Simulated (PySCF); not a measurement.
# C2H5FO2Si: a tour of settings, part 2 of 2

PySCF 2.14.0. Atoms count from 0. The steps go on from the part before.

## 6. J couplings: HCTH407/def2-SVPD

The job: settings as JSON, then the geometry in Å.

```
{"job": {"kind": "j", "xc": "HCTH407", "basis": "def2-SVPD", "scf": {"damp": 0.1, "conv": 1e-06}}, "charge": 0, "multiplicity": 1}
O     -2.013763     1.348105     0.215344
Si    -1.669830    -0.176670    -0.213425
O     -0.116585    -0.389123    -0.698410
C      1.042742    -0.197106    -0.052564
C      2.209117    -0.406624    -0.643458
F      3.360265    -0.197990     0.024976
H     -1.891725     2.100344    -0.358856
H     -2.308102    -0.608678    -1.442925
H     -1.965203    -0.868951     1.028644
H      0.998289     0.143926     0.974358
H      2.360221    -0.744562    -1.655550
```

With the program's defaults for keys left out, this is: HCTH407/def2-SVPD indirect spin-spin coupling, non-relativistic, gas phase.

The program printed:

```text
damping 0.10 in the first 6 cycles
final grid: 95224 points
cycle   1  E = -618.4656399900  dE =  8.452e-01  |g| = 1.069e+00  |ddm| = 4.823e+00
cycle   2  E = -617.9654762449  dE =  5.002e-01  |g| = 1.889e+00  |ddm| = 2.637e+00
cycle   3  E = -617.1723975971  dE =  7.931e-01  |g| = 2.776e+00  |ddm| = 3.830e+00
cycle   4  E = -608.5260906913  dE =  8.646e+00  |g| = 5.458e+00  |ddm| = 3.568e+01
cycle   5  E = -566.5406693330  dE =  4.199e+01  |g| = 1.004e+01  |ddm| = 3.743e+01
cycle   6  E = -314.1431663697  dE =  2.524e+02  |g| = 2.427e+01  |ddm| = 2.256e+02
cycle   7  E = -448.3235536471  dE = -1.342e+02  |g| = 1.107e+01  |ddm| = 2.326e+02
cycle   8  E = -328.4386808252  dE =  1.199e+02  |g| = 1.882e+01  |ddm| = 4.271e+02
cycle   9  E = -523.5297313811  dE = -1.951e+02  |g| = 1.172e+01  |ddm| = 4.006e+02
cycle  10  E = -584.7137802656  dE = -6.118e+01  |g| = 7.271e+00  |ddm| = 7.530e+01
cycle  11  E = -582.1035930249  dE =  2.610e+00  |g| = 7.818e+00  |ddm| = 7.419e+01
cycle  12  E = -606.2475144716  dE = -2.414e+01  |g| = 5.316e+00  |ddm| = 4.272e+01
cycle  13  E = -617.9130194841  dE = -1.167e+01  |g| = 1.918e+00  |ddm| = 7.502e+00
cycle  14  E = -602.1768222181  dE =  1.574e+01  |g| = 6.390e+00  |ddm| = 1.655e+01
cycle  15  E = -617.2438147988  dE = -1.507e+01  |g| = 1.841e+00  |ddm| = 1.469e+01
cycle  16  E = -618.5818527751  dE = -1.338e+00  |g| = 7.012e-01  |ddm| = 5.917e+00
cycle  17  E = -618.6411778647  dE = -5.933e-02  |g| = 4.459e-01  |ddm| = 1.064e+00
cycle  18  E = -618.6788536432  dE = -3.768e-02  |g| = 9.658e-02  |ddm| = 4.458e-01
cycle  19  E = -618.6803180783  dE = -1.464e-03  |g| = 3.948e-02  |ddm| = 1.285e-01
cycle  20  E = -618.6805881768  dE = -2.701e-04  |g| = 2.096e-02  |ddm| = 5.799e-02
cycle  21  E = -618.6806757058  dE = -8.753e-05  |g| = 1.123e-02  |ddm| = 3.369e-02
cycle  22  E = -618.6807048954  dE = -2.919e-05  |g| = 2.681e-03  |ddm| = 1.515e-02
cycle  23  E = -618.6807066723  dE = -1.777e-06  |g| = 4.859e-04  |ddm| = 4.197e-03
cycle  24  E = -618.6807067343  dE = -6.197e-08  |g| = 1.053e-04  |ddm| = 9.385e-04
converged SCF energy = -618.6807067343

Indirect spin-spin couplings (Hz)
  i      j    bonds     total        FC       PSO       DSO        SD
  0 O    1 Si   1    -15.015    -9.379    -5.816     0.047     0.133
  0 O    3 C    3      0.457     0.462    -0.017     0.011         -
  0 O    4 C    4     -0.484    -0.491    -0.018     0.025         -
  0 O    5 F    5     -0.401    -0.648     0.152     0.076     0.019
  0 O    6 H    1   -109.828   -98.446   -10.925    -0.457         -
  0 O    7 H    2     -4.441    -4.869     0.170     0.258         -
  0 O    8 H    2    -23.724   -23.898     0.081     0.092         -
  0 O    9 H    4     -0.165    -0.135     0.018    -0.049         -
  0 O   10 H    5      0.167     0.117    -0.069     0.120         -
  1 Si   2 O    1    -14.151    -9.731    -4.609     0.070     0.120
  1 Si   3 C    2      3.487     3.224     0.210     0.044     0.010
  1 Si   4 C    3    -10.072    -9.671    -0.271     0.055    -0.185
  1 Si   5 F    4     -3.407    -0.444    -2.068     0.173    -1.069
  1 Si   6 H    2      2.537     1.446     0.567     0.609    -0.085
  1 Si   7 H    1   -225.393  -225.686     1.076    -0.408    -0.374
  1 Si   8 H    1   -227.304  -227.653     1.141    -0.413    -0.378
  1 Si   9 H    3     -3.478    -3.653     0.144     0.001     0.031
  1 Si  10 H    4      0.471     0.486    -0.163     0.191    -0.044
  2 O    3 C    1      3.836     2.179     1.823    -0.165         -
  2 O    4 C    2    -27.033   -27.376     0.348    -0.005         -
  2 O    5 F    3     -5.093   -12.570     9.705     0.171    -2.400
  2 O    6 H    3      0.439     0.462    -0.131     0.108         -
  2 O    7 H    2    -23.438   -23.576     0.149    -0.012         -
  2 O    8 H    2     -4.055    -4.463     0.232     0.175         -
  2 O    9 H    2     -2.264    -2.149    -0.250     0.134         -
  2 O   10 H    3     -1.186    -1.173     0.030    -0.044         -
  3 C    4 C    1    233.714   241.203    -7.770     0.281         -
  3 C    5 F    2     94.568    92.823    -9.536    -0.151    11.432
  3 C    7 H    3      8.270     8.590     0.166    -0.486         -
  3 C    8 H    3      0.744     0.828    -0.013    -0.071         -
  3 C    9 H    1    197.937   196.808    -0.093     1.221         -
  3 C   10 H    2      3.366     4.719    -0.940    -0.414         -
  4 C    5 F    1   -390.548  -397.803     4.839     0.772     1.644
  4 C    7 H    4     -0.284    -0.183     0.111    -0.212         -
  4 C    8 H    4      0.303     0.350     0.167    -0.215         -
  4 C    9 H    2     -4.824    -3.278    -1.226    -0.320         -
  4 C   10 H    1    227.056   226.484    -0.530     1.103         -
  5 F    6 H    6     -0.299    -0.080     0.197    -0.482     0.066
  5 F    7 H    5      0.519     0.767     0.673    -0.911    -0.010
  5 F    9 H    3      9.850    11.234    -0.762    -0.094    -0.527
  5 F   10 H    2     86.511    82.138     7.806    -1.704    -1.729
  6 H    7 H    3     -1.303    -0.602     0.660    -1.361         -
  6 H    8 H    3      7.297     8.962     2.286    -3.951         -
  6 H    9 H    5     -0.165    -0.028     0.337    -0.473         -
  6 H   10 H    6     -0.174     0.002     0.364    -0.540         -
  7 H    8 H    2     17.551    19.773     0.549    -2.771         -
  7 H    9 H    4     -1.394    -0.314     0.899    -1.979         -
  8 H    9 H    4      0.575     0.328    -0.377     0.625         -
  8 H   10 H    5     -0.398     0.011     0.619    -1.028         -
  9 H   10 H    3      6.161     7.558     1.807    -3.204         -
```

Run time: 18 s. Hardware: 1 thread of AMD EPYC 9R45, shared host; peak memory 0.51 GiB.

The basis is not made for couplings: without tight functions at the nuclei these values are rough.

Couplings of 1 Hz or more over one to four bonds, nine at most for each number, with means over like pairs (isotopes 13C, 19F, 1H, 17O, 29Si):

```tsv
pair	bonds	J (Hz)	Fermi contact (Hz)	dihedral (°)
C4–F5	1	-390.5	-397.8	–
C3–C4	1	233.7	241.2	–
C4–H10	1	227.1	226.5	–
Si1–H7	1	-226.3	-226.7	–
C3–H9	1	197.9	196.8	–
O0–H6	1	-109.8	-98.4	–
O0–Si1	1	-15.0	-9.4	–
Si1–O2	1	-14.2	-9.7	–
O2–C3	1	3.8	2.2	–
C3–F5	2	94.6	92.8	–
F5–H10	2	86.5	82.1	–
O2–C4	2	-27.0	-27.4	–
H7–H8	2	17.6	19.8	–
O0–H7	2	-14.1	-14.4	–
O2–H7	2	-13.7	-14.0	–
C4–H9	2	-4.8	-3.3	–
Si1–C3	2	3.5	3.2	–
C3–H10	2	3.4	4.7	–
Si1–C4	3	-10.1	-9.7	-179
F5–H9	3	9.8	11.2	0
H9–H10	3	6.2	7.6	180
O2–F5	3	-5.1	-12.6	180
C3–H7	3	4.5	4.7	–
Si1–H9	3	-3.5	-3.7	1
H6–H7	3	3.0	4.2	–
O2–H10	3	-1.2	-1.2	0
Si1–F5	4	-3.4	-0.4	–
```

Means hide unlike values in this fixed geometry: O0–H7 from -23.7 to -4.4 Hz; O2–H7 from -23.4 to -4.1 Hz; C3–H7 from 0.7 to 8.3 Hz. They hold only if the pairs exchange fast.

The spin-dipole term was solved for some atoms only; pairs without it lack that part.

The response was solved for the nuclei of C, F, H, Si alone, so couplings that need other nuclei can be missing.

Quadrupole couplings from the field gradients of the same density:

```tsv
atom	isotope	eQq/h (MHz)	η
O2	17O	-8.937	0.05
O0	17O	-8.173	0.37
```

Joined with the shifts from before (PBE0/pcSseg-1, unscaled), the couplings predict the line list below for 400 MHz.

1H NMR δ 7.45 (dd, J = 86.5, 6.2 Hz, 1H), 7.34 (dd, J = 9.8, 6.2 Hz, 1H), 4.72 (s, 2H), 2.20 (br s, 1H).

## 7. Comparing the runs: NMR shifts

Shifts (ppm) of some atoms, chosen among heavy atoms and hydrogens apart, means over like atoms, with basis size and wall time:

```tsv
run	C4	C3	H7	H6	O2	Si1	F5	functions	time
PBE0/pcSseg-1	154.3	138.2	4.72	2.20	103.5	-34.7	-188.6	134	5.7 s
KT3/Sadlej pVTZ	144.5	129.4	5.30	1.97	97.7	-44.6	-213.2	197	20 s
```

## 8. Comparing the runs: electronic excitations

Excitations and ground-state properties, with basis size and wall time:

```tsv
run	lowest singlet (eV)	brightest (eV)	f	gap (eV)	α (Å³)	μ (D)	functions	time
PBE0/def2-SVPD	5.91	6.85	0.243	6.84	8.74	1.89	173	7.7 s
KT2/ANO-RCC-VDZP	4.88	4.88	0.032	4.77	8.18	1.78	113	22 s
```

## 9. What came out

What follows sums up all 2 parts.

| quantity | value |
| --- | --- |
| 13C shifts against TMS (PBE0/pcSseg-1) | 154.3, 138.2 ppm |
| 1H shifts against TMS (PBE0/pcSseg-1, means over atoms taken as alike) | 7.45, 7.34, 4.72, 2.20 ppm |
| 17O shifts against H2O (PBE0/pcSseg-1) | 103.5, 53.3 ppm |
| 29Si shifts against TMS (PBE0/pcSseg-1) | -34.7 ppm |
| 19F shifts against CFCl3 (PBE0/pcSseg-1) | -188.6 ppm |
| lowest singlet (PBE0/def2-SVPD) | 5.91 eV (210 nm), f = 0.049 |
| brightest single state of those computed | state 4, 6.85 eV, f = 0.243 |
| lowest triplet | 4.11 eV |
| largest coupling of the table (HCTH407/def2-SVPD) | 1J(C,F) C4–F5, -390.5 Hz |
| range of the shift of F5 | -213.2 to -188.6 ppm |
| range of the lowest singlet | 4.88 to 5.91 eV |

In words: Single values in the summary come from the first sound run of each kind (PBE0/pcSseg-1; PBE0/def2-SVPD; HCTH407/def2-SVPD), which need not be the best level. The most deshielded hydrogen is H10 (hydrogen on a β carbon of an enol-ether or enamine type C=C bonded to F), at 7.45 ppm: attached to an sp2 carbon and in the plane of the double bond. At PBE0/pcSseg-1: The widest tensor belongs to O2: span 166 ppm, with a paramagnetic part of -166 ppm. The lowest singlet, at 5.91 eV, is HOMO→LUMO 0.90 and is weak; of the 6 states computed, the strongest absorption comes from state 4 at 6.85 eV. The lowest triplet lies 1.79 eV below the lowest singlet (triplets in Tamm-Dancoff, singlets in full TDDFT). Of the pairs tabulated at HCTH407/def2-SVPD, C4–F5 couples most strongly (-390.5 Hz; Fermi contact -397.8 Hz). Couplings across rotatable bonds belong to this one conformer; where others are populated, the observed values are averages. Across the 2 runs the shift of F5 moves most, between -213.2 (KT3/Sadlej pVTZ) and -188.6 ppm (PBE0/pcSseg-1). Most of that comes from the computed reference, not from the atom's own shielding. The lowest singlet runs from 4.88 eV (KT2/ANO-RCC-VDZP) to 5.91 eV (PBE0/def2-SVPD), while the orbital gap spans 4.77 to 6.84 eV. The lowest state need not be the same one in every run. The runs solved for a few states only, so the brightest column depends on that window. Couplings from bases without tight functions are rough.
